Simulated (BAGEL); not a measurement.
**B3LYP/6-31G(d) (density fitting with qzvpp-jkfit, spherical functions) run of CH6B2O (SMILES BCOB)**

Aim: the energy change on altering one bond length of CH6B2O at B3LYP/6-31G* (density fitting with qzvpp-jkfit, spherical functions), from 2 runs. 

The calculation is run with BAGEL 1.2.2.

**1. The molecule**

The species is CH6B2O (10 atoms), meant as a singlet with charge 0. As SMILES, `BCOB`. Geometry: relaxed at GFN2-xTB. This is one conformer, not always the lowest.

Bond lengths: B1–C2 1.569 Å, C2–O3 1.421 Å, O3–B4 1.319 Å, B1–H5 1.167 Å, B1–H6 1.166 Å, C2–H7 1.101 Å, C2–H8 1.099 Å, B4–H9 1.173 Å, B4–H10 1.185 Å. Some angles: B1–C2–O3 116.6°, C2–O3–B4 124.4°, B1–C2–H7 108.0°, B1–C2–H8 110.8°, O3–C2–H7 109.4°, O3–C2–H8 106.2°, C2–B1–H5 117.8°, C2–B1–H6 120.8°, O3–B4–H9 115.4°, O3–B4–H10 122.9°.

**2. The energy at B3LYP/6-31G(d) (density fitting with qzvpp-jkfit, spherical functions)**

Contents of input.json:

```json
{ "bagel": [

{
  "title": "molecule",
  "basis": "6-31gs.json",
  "df_basis": "qzvpp-jkfit",
  "angstrom": true,
  "geometry": [
    { "atom": "B", "xyz": [   -0.714780,   -1.414140,    0.043980 ] },
    { "atom": "C", "xyz": [   -0.610500,    0.028570,   -0.564410 ] },
    { "atom": "O", "xyz": [    0.685350,    0.610680,   -0.600540 ] },
    { "atom": "B", "xyz": [    1.292280,    1.143570,    0.442450 ] },
    { "atom": "H", "xyz": [   -1.758260,   -1.936750,    0.031720 ] },
    { "atom": "H", "xyz": [    0.222690,   -1.940870,    0.495890 ] },
    { "atom": "H", "xyz": [   -1.290830,    0.685870,   -0.000880 ] },
    { "atom": "H", "xyz": [   -0.982530,    0.044050,   -1.598000 ] },
    { "atom": "H", "xyz": [    2.369850,    1.559220,    0.238780 ] },
    { "atom": "H", "xyz": [    0.786720,    1.219780,    1.511010 ] }
  ]
},
{ "title": "ks", "xc_func": "b3lyp" },
{ "title": "print", "file": "orbitals.molden", "orbitals": true }

]}
```

The basis set 6-31G* is read from a file made from the Basis Set Exchange's data (not shown).

On the command line:

```
BAGEL_NUM_THREADS=1 BAGEL input.json > input.out
```

Standard output:

```text
* using 1 threads per process

  ===============================================================
  ===============================================================

  *** Geometry ***

  { "atom" : "B", "xyz" : [     -1.350738,     -2.672337,      0.083110 ] },
  { "atom" : "C", "xyz" : [     -1.153678,      0.053989,     -1.066580 ] },
  { "atom" : "O", "xyz" : [      1.295124,      1.154018,     -1.134856 ] },
  { "atom" : "B", "xyz" : [      2.442055,      2.161034,      0.836109 ] },
  { "atom" : "H", "xyz" : [     -3.322630,     -3.659927,      0.059942 ] },
  { "atom" : "H", "xyz" : [      0.420823,     -3.667713,      0.937096 ] },
  { "atom" : "H", "xyz" : [     -2.439315,      1.296106,     -0.001663 ] },
  { "atom" : "H", "xyz" : [     -1.856713,      0.083242,     -3.019782 ] },
  { "atom" : "H", "xyz" : [      4.478367,      2.946499,      0.451229 ] },
  { "atom" : "H", "xyz" : [      1.486685,      2.305050,      2.855395 ] },

  Number of auxiliary basis functions:      410

  Since a DF basis is specified, we compute 2- and 3-index integrals:
    o Being stored without compression. Storage requirement is 0.015 GB

  Number of basis functions:       68
  Number of electrons      :       30

    * METHOD: MOLECULE                             0.14

  *** Kohn-Sham DFT ***

    * Removing 18921 points whose weight is below 1.00e-10
    * Grid points: 130139

  === Nuclear Repulsion ===
   102.9602261903

       - DIIS with orbital gradients will be used.

  === KS iteration (b3lyp / 6-31gs.json) ===
      0       -129.51210376          0.19335328           0.28
      1       -117.92440505          0.15459294           0.27
      2       -128.92263745          0.25179621           0.27
      3       -151.02918509          0.15916865           0.27
      4       -156.49316724          0.12473358           0.27
      5       -157.94490720          0.11526047           0.27
      6       -159.77965344          0.12306270           0.27
      7       -116.25874644          0.21747046           0.27
      8       -166.31784999          0.03303952           0.27
      9       -166.48467254          0.02128230           0.27
     10       -166.63319108          0.00336804           0.27
     11       -166.63301039          0.00383988           0.27
     12       -166.63684411          0.00046694           0.27
     13       -166.63691706          0.00007163           0.27
     14       -166.63691867          0.00001344           0.26
     15       -166.63691871          0.00000332           0.27
     16       -166.63691871          0.00000121           0.27
     17       -166.63691871          0.00000053           0.27
     18       -166.63691871          0.00000011           0.26
     19       -166.63691871          0.00000002           0.26
     20       -166.63691871          0.00000001           0.26
    * SCF iteration converged.

    * Permanent dipole moment:
           (    0.695837,     0.210014,     0.097632) a.u.

    * METHOD: KS                                   6.22

    * METHOD: PRINT                                0.01

  ===============================================================
```

Run time: 6.6 s. Hardware: 1 thread of Arm Neoverse V2, shared host; peak memory 0.4 GiB.

**3. The distorted shape, same level**

Contents of job.json:

```json
{ "bagel" : [

{
  "title" : "molecule",
  "basis" : "6-31gs.json",
  "df_basis" : "qzvpp-jkfit",
  "angstrom" : true,
  "geometry" : [
    { "atom" : "B", "xyz" : [      -0.730422,      -1.630553,       0.135241 ] },
    { "atom" : "C", "xyz" : [      -0.610500,       0.028570,      -0.564410 ] },
    { "atom" : "O", "xyz" : [       0.685350,       0.610680,      -0.600540 ] },
    { "atom" : "B", "xyz" : [       1.292280,       1.143570,       0.442450 ] },
    { "atom" : "H", "xyz" : [      -1.773902,      -2.153163,       0.122981 ] },
    { "atom" : "H", "xyz" : [       0.207048,      -2.157283,       0.587151 ] },
    { "atom" : "H", "xyz" : [      -1.290830,       0.685870,      -0.000880 ] },
    { "atom" : "H", "xyz" : [      -0.982530,       0.044050,      -1.598000 ] },
    { "atom" : "H", "xyz" : [       2.369850,       1.559220,       0.238780 ] },
    { "atom" : "H", "xyz" : [       0.786720,       1.219780,       1.511010 ] }
  ]
},

{
  "title" : "ks",
  "xc_func" : "b3lyp"
},

{
  "title" : "print",
  "file" : "orbitals.molden",
  "orbitals" : true
}

]}
```

The basis set 6-31G* is read from a file made from the Basis Set Exchange's data (not shown).

On the command line:

```
BAGEL_NUM_THREADS=1 BAGEL job.json > job.out
```

Standard output:

```text
* using 1 threads per process

  ===============================================================
  ===============================================================

  *** Geometry ***

  { "atom" : "B", "xyz" : [     -1.380298,     -3.081299,      0.255568 ] },
  { "atom" : "C", "xyz" : [     -1.153678,      0.053989,     -1.066580 ] },
  { "atom" : "O", "xyz" : [      1.295124,      1.154018,     -1.134856 ] },
  { "atom" : "B", "xyz" : [      2.442055,      2.161034,      0.836109 ] },
  { "atom" : "H", "xyz" : [     -3.352189,     -4.068888,      0.232400 ] },
  { "atom" : "H", "xyz" : [      0.391264,     -4.076674,      1.109555 ] },
  { "atom" : "H", "xyz" : [     -2.439315,      1.296106,     -0.001663 ] },
  { "atom" : "H", "xyz" : [     -1.856713,      0.083242,     -3.019782 ] },
  { "atom" : "H", "xyz" : [      4.478367,      2.946499,      0.451229 ] },
  { "atom" : "H", "xyz" : [      1.486685,      2.305050,      2.855395 ] },

  Number of auxiliary basis functions:      410

  Since a DF basis is specified, we compute 2- and 3-index integrals:
    o Being stored without compression. Storage requirement is 0.015 GB

  Number of basis functions:       68
  Number of electrons      :       30

    * METHOD: MOLECULE                             0.14

  *** Kohn-Sham DFT ***

    * Removing 18415 points whose weight is below 1.00e-10
    * Grid points: 130645

  === Nuclear Repulsion ===
   100.0138155857

       - DIIS with orbital gradients will be used.

  === KS iteration (b3lyp / 6-31gs.json) ===
      0       -128.82209552          0.18926662           0.27
      1       -114.58633645          0.13822359           0.27
      2       -100.42689493          0.27414681           0.27
      3       -146.00057825          0.18676573           0.27
      4       -151.69965487          0.15631556           0.27
      5       -153.36608108          0.14330195           0.27
      6       -155.66443102          0.12572204           0.27
      7       -106.57224713          0.20036936           0.27
      8       -166.43696328          0.02246787           0.27
      9       -166.52891522          0.01540303           0.27
     10       -166.61724836          0.00274095           0.27
     11       -166.61882162          0.00138580           0.27
     12       -166.61930845          0.00050882           0.27
     13       -166.61937718          0.00008981           0.27
     14       -166.61937996          0.00001192           0.27
     15       -166.61938002          0.00000348           0.27
     16       -166.61938002          0.00000087           0.27
     17       -166.61938002          0.00000039           0.27
     18       -166.61938002          0.00000013           0.27
     19       -166.61938002          0.00000004           0.27
     20       -166.61938002          0.00000001           0.27
     21       -166.61938002          0.00000000           0.27
    * SCF iteration converged.

    * Permanent dipole moment:
           (    0.689318,     0.352687,     0.032624) a.u.

    * METHOD: KS                                   6.50

    * METHOD: PRINT                                0.01

  ===============================================================
```

It took 6.9 s on 1 thread of Arm Neoverse V2, shared host; peak memory 0.4 GiB.

**4. Results**

Level: B3LYP/6-31G* (density fitting with qzvpp-jkfit, spherical functions).

```
                                                         quantity          value
                                        first shape: total energy  -166.63692 Eh
                                       first shape: dipole moment         1.86 D
                                         first shape: HOMO energy       -7.93 eV
                                         first shape: LUMO energy       -1.65 eV
                                       first shape: HOMO–LUMO gap        6.28 eV
                                    distorted shape: total energy  -166.61938 Eh
                                   distorted shape: dipole moment         1.97 D
                                     distorted shape: HOMO energy       -7.80 eV
                                     distorted shape: LUMO energy       -1.90 eV
                                   distorted shape: HOMO–LUMO gap        5.90 eV
energy change with the B1–C2 bond stretched from 1.569 to 1.805 Å       0.477 eV
```

**Reading.** With the B1–C2 bond stretched from 1.569 to 1.805 Å the energy rises by 0.48 eV (46.0 kJ/mol). The first shape isn't relaxed at this level, so the change isn't measured from a minimum.
